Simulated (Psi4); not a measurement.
# Si2NH6Cl (SMILES N[SiH]([SiH3])Cl): CCSD(T)/6-31G(d) (spherical functions)

Aim: the energy change on altering one bond length of Si2NH6Cl at CCSD(T)/6-31G* (spherical functions), from 2 runs. Input form: a Python script.

Program for the calculation: Psi4 1.11.

## (1) The molecule

Si2NH6Cl: 10 atoms, total charge 0, spin state singlet. SMILES: `N[SiH]([SiH3])Cl`. Geometry: relaxed at PBE0-D4/def2-TZVP. This is one conformer, not always the lowest.

Bond lengths: N1–Si2 1.706 Å, Si2–Si3 2.336 Å, Si2–Cl4 2.083 Å, N1–H5 1.008 Å, N1–H6 1.008 Å, Si2–H7 1.482 Å, Si3–H8 1.486 Å, Si3–H9 1.489 Å, Si3–H10 1.488 Å. Some angles: N1–Si2–Si3 109.4°, N1–Si2–Cl4 114.5°, Si3–Si2–Cl4 106.1°, N1–Si2–H7 107.1°, Si3–Si2–H7 114.7°, Cl4–Si2–H7 105.1°, Si2–N1–H5 120.5°, Si2–N1–H6 120.3°, Si2–Si3–H8 110.2°, Si2–Si3–H9 108.8°.

## (2) The energy at CCSD(T)/6-31G(d) (spherical functions)

The input, calc.py:

```python
import psi4

psi4.set_memory(2200000000)
psi4.set_num_threads(1)
psi4.core.set_output_file('clh6nsi2.out', False)

m = psi4.geometry("""
N     -0.94561895     3.09990673    -0.90064347
Si    -0.16761871     0.04610932    -1.57735440
Si     1.28123431    -1.94792969     2.08550175
Cl    -3.15508674    -2.14635093    -2.90715467
H     -2.01595983     3.50978833     0.61964120
H     -1.24268390     4.35071646    -2.30641074
H      1.68015550     0.11338357    -3.68156444
H      1.64821913    -4.69143408     1.61590481
H     -0.63513695    -1.61344817     4.11865809
H      3.70934341    -0.81749552     2.93928001
units au
symmetry c1
no_reorient
no_com
""")

options = {'reference': 'rhf', 'puream': True, 'e_convergence': 1e-09, 'd_convergence': 1e-08, 'scf_type': 'pk', 'num_frozen_docc': 16}
psi4.set_options(options)

E = psi4.energy('ccsd(t)/6-31G*')
print(f'ccsd(t)/6-31G* energy: {E:.10f} Eh')
```

The run is started by

```
$ python calc.py
```

clh6nsi2.out:

```text
[...]
  Running in c1 symmetry.
[...]
  Nuclear repulsion =  274.285791812943842
[...]
  Multiplicity = 1
[...]
  Nalpha       = 29
  Nbeta        = 29
[...]
    Number of basis functions: 80
[...]
   @RHF iter   1: -1095.22433930052648   -6.14846e-01   5.00745e-03 ADIIS/DIIS
[...]
   @RHF iter  11: -1095.32360403037092   -5.45697e-12   5.31812e-09 DIIS
[...]
    Orbital Energies [Eh]
    ---------------------
    Doubly Occupied:
       1A   -104.793218     2A    -68.807888     3A    -68.755730
       4A    -15.557971     5A    -10.535090     6A     -8.003107
       7A     -8.000767     8A     -8.000720     9A     -6.165344
      10A     -6.122917    11A     -4.271678    12A     -4.270711
      13A     -4.270265    14A     -4.228021    15A     -4.227949
      16A     -4.227696    17A     -1.158797    18A     -1.081252
      19A     -0.755556    20A     -0.693727    21A     -0.674505
      22A     -0.572697    23A     -0.527866    24A     -0.492536
      25A     -0.488082    26A     -0.479594    27A     -0.451883
      28A     -0.422523    29A     -0.396425
[...]
  @RHF Final Energy: -1095.32360403037092
   => Energetics <=
    Nuclear Repulsion Energy =            274.2857918129438417
    One-Electron Energy =               -2062.3497596100373812
    Two-Electron Energy =                 692.7403637667225667
    Total Energy =                      -1095.3236040303709160
[...]
 Multipole Moments:
 ------------------------------------------------------------------------------------
     Multipole            Electronic (a.u.)      Nuclear  (a.u.)        Total (a.u.)
 ------------------------------------------------------------------------------------
 L = 1.  Multiply by 2.5417464519 to convert [e a0] to [Debye]
 Dipole X            :         41.7525444          -41.5212515            0.2312930
 Dipole Y            :         41.4138659          -40.5625933            0.8512726
 Dipole Z            :         45.6075054          -45.3065619            0.3009435
 Magnitude           :                                                    0.9320561
[...]
      * MP2 total energy                      = -1095.769736822767300
[...]
      * CCSD total energy                     = -1095.824052257429685
[...]
      * CCSD(T) total energy                  = -1095.836102585340996
```

On the terminal:

```text
ccsd(t)/6-31G* energy: -1095.8361025853 Eh
```

Wall time 25 s (1 thread of Intel Xeon Platinum 8259CL at 2.50GHz (Skylake/Cascade Lake), shared host); peak memory 0.41 GiB.

## (3) The distorted shape, same level

The input, run.py:

```python
import psi4

psi4.set_memory(2200000000)
psi4.set_num_threads(1)
psi4.core.set_output_file('clh6nsi2.out', False)

m = psi4.geometry("""
0 1
N     -0.597501     2.366308    -0.352349
Si    -0.185801     0.750308    -0.710449
Si     0.580899    -0.304892     1.227851
Cl    -1.766701    -0.409892    -1.414149
H     -1.163901     2.583208     0.452151
H     -0.754701     3.028208    -1.096249
H      0.791999     0.785908    -1.823949
H      0.872200    -2.482600     0.855100
H     -0.433201    -0.127892     2.303751
H      1.865799     0.293308     1.679651
symmetry c1
no_reorient
no_com
""")

psi4.set_options({
    'puream': True,
    'e_convergence': 1e-09,
    'd_convergence': 1e-08,
    'scf_type': 'pk',
    'num_frozen_docc': 16,
})

e_tot, wfn = psi4.energy("ccsd(t)/6-31G*", molecule=m, return_wfn=True)
print(f'ccsd(t)/6-31G* energy: {e_tot:.10f} Eh')
for k, v in sorted(psi4.core.scalar_variables().items()):
    print(f'{k:45s} {v:18.10f}')
```

The run is started by

```
$ python run.py
```

clh6nsi2.out:

```text
[...]
  Running in c1 symmetry.
[...]
  Nuclear repulsion =  271.850120468950706
[...]
  Multiplicity = 1
[...]
  Nalpha       = 29
  Nbeta        = 29
[...]
    Number of basis functions: 80
[...]
   @RHF iter   1: -1095.13664666503860   -7.26451e-01   5.03001e-03 ADIIS/DIIS
[...]
   @RHF iter  11: -1095.24026180882993   -2.50111e-12   4.73074e-09 DIIS
[...]
    Orbital Energies [Eh]
    ---------------------
    Doubly Occupied:
       1A   -104.797238     2A    -68.819637     3A    -68.804581
       4A    -15.566344     5A    -10.539045     6A     -8.007072
       7A     -8.004686     8A     -8.004656     9A     -6.176511
      10A     -6.163609    11A     -4.282852    12A     -4.281893
      13A     -4.281610    14A     -4.268580    15A     -4.268542
      16A     -4.268255    17A     -1.166924    18A     -1.085186
      19A     -0.756927    20A     -0.696444    21A     -0.676273
      22A     -0.579291    23A     -0.534619    24A     -0.502911
      25A     -0.490728    26A     -0.456304    27A     -0.429979
      28A     -0.415847    29A     -0.375986
[...]
  @RHF Final Energy: -1095.24026180882993
   => Energetics <=
    Nuclear Repulsion Energy =            271.8501204689507063
    One-Electron Energy =               -2056.7757029022513962
    Two-Electron Energy =                 689.6853206244707053
    Total Energy =                      -1095.2402618088299278
[...]
 Multipole Moments:
 ------------------------------------------------------------------------------------
     Multipole            Electronic (a.u.)      Nuclear  (a.u.)        Total (a.u.)
 ------------------------------------------------------------------------------------
 L = 1.  Multiply by 2.5417464519 to convert [e a0] to [Debye]
 Dipole X            :         52.0898403          -51.9804263            0.1094140
 Dipole Y            :        -36.2222395           37.6281435            1.4059040
 Dipole Z            :         32.2315623          -31.9229412            0.3086211
 Magnitude           :                                                    1.4435319
[...]
      * MP2 total energy                      = -1095.693796696236632
[...]
      * CCSD total energy                     = -1095.755843138042565
[...]
      * CCSD(T) total energy                  = -1095.769435139896586
```

On the terminal:

```text
ccsd(t)/6-31G* energy: -1095.7694351399 Eh
(T) CORRECTION ENERGY                              -0.0135920019
CC D1 DIAGNOSTIC                                    0.0531164384
CC D2 DIAGNOSTIC                                    0.2429574039
CC NEW D1 DIAGNOSTIC                                0.0531164384
CC T1 DIAGNOSTIC                                    0.0148225971
CCSD CORRELATION ENERGY                            -0.5155813292
CCSD DOUBLES ENERGY                                -0.5155813292
CCSD ITERATIONS                                    15.0000000000
CCSD OPPOSITE-SPIN CORRELATION ENERGY              -0.4159317159
CCSD SAME-SPIN CORRELATION ENERGY                  -0.0996496133
CCSD SINGLES ENERGY                                 0.0000000000
CCSD TOTAL ENERGY                               -1095.7558431380
CCSD(T) CORRELATION ENERGY                         -0.5291733311
CCSD(T) TOTAL ENERGY                            -1095.7694351399
CURRENT CORRELATION ENERGY                         -0.5291733311
CURRENT ENERGY                                  -1095.7694351399
CURRENT REFERENCE ENERGY                        -1095.2402618088
DD SOLVATION ENERGY                                 0.0000000000
HF KINETIC ENERGY                                1095.3287884815
HF POTENTIAL ENERGY                             -2190.5690502903
HF TOTAL ENERGY                                 -1095.2402618088
HF VIRIAL RATIO                                     1.9999191780
MP2 CORRELATION ENERGY                             -0.4535348874
MP2 DOUBLES ENERGY                                 -0.4535348874
MP2 OPPOSITE-SPIN CORRELATION ENERGY               -0.3492980528
MP2 SAME-SPIN CORRELATION ENERGY                   -0.1042368346
MP2 SINGLES ENERGY                                 -0.0000000000
MP2 TOTAL ENERGY                                -1095.6937966962
NUCLEAR REPULSION ENERGY                          271.8501204690
ONE-ELECTRON ENERGY                             -2056.7757029023
PCM POLARIZATION ENERGY                             0.0000000000
PE ENERGY                                           0.0000000000
SCF ITERATION ENERGY                            -1095.2402618088
SCF ITERATIONS                                     11.0000000000
SCF TOTAL ENERGY                                -1095.2402618088
TWO-ELECTRON ENERGY                               689.6853206245
```

It took 25 s on 1 thread of Intel Xeon Platinum 8259CL at 2.50GHz (Skylake/Cascade Lake), shared host; peak memory 0.41 GiB.

## (4) Outcome

Level: CCSD(T)/6-31G* (spherical functions), 16 core orbitals frozen.

| quantity | value |
| --- | --- |
| first shape: total energy | -1095.83610 Eh |
| first shape: HOMO energy (Hartree–Fock orbitals) | -10.79 eV |
| first shape: LUMO energy (Hartree–Fock orbitals) | 3.31 eV |
| first shape: HOMO–LUMO gap (Hartree–Fock orbitals) | 14.10 eV |
| first shape: correlation energy (16 core orbitals frozen) | -512.5 mEh |
| first shape: (T) correction | -12.05 mEh |
| first shape: T1 diagnostic | 0.012 |
| distorted shape: total energy | -1095.76944 Eh |
| distorted shape: HOMO energy (Hartree–Fock orbitals) | -10.23 eV |
| distorted shape: LUMO energy (Hartree–Fock orbitals) | 1.77 eV |
| distorted shape: HOMO–LUMO gap (Hartree–Fock orbitals) | 12.00 eV |
| distorted shape: correlation energy (16 core orbitals frozen) | -529.2 mEh |
| distorted shape: (T) correction | -13.59 mEh |
| distorted shape: T1 diagnostic | 0.015 |
| energy change with the Si3–H8 bond stretched from 1.486 to 2.228 Å | 1.814 eV |

In words: With the Si3–H8 bond stretched from 1.486 to 2.228 Å the energy rises by 1.81 eV (42 kcal/mol). The first shape isn't relaxed at this level, so the change isn't measured from a minimum. With no_com the log's rotational constants are taken about the origin, not the centre of mass, so they aren't the molecule's. The triples (first shape) make up 2.4 % of the correlation energy. The triples (distorted shape) make up 2.6 % of the correlation energy.
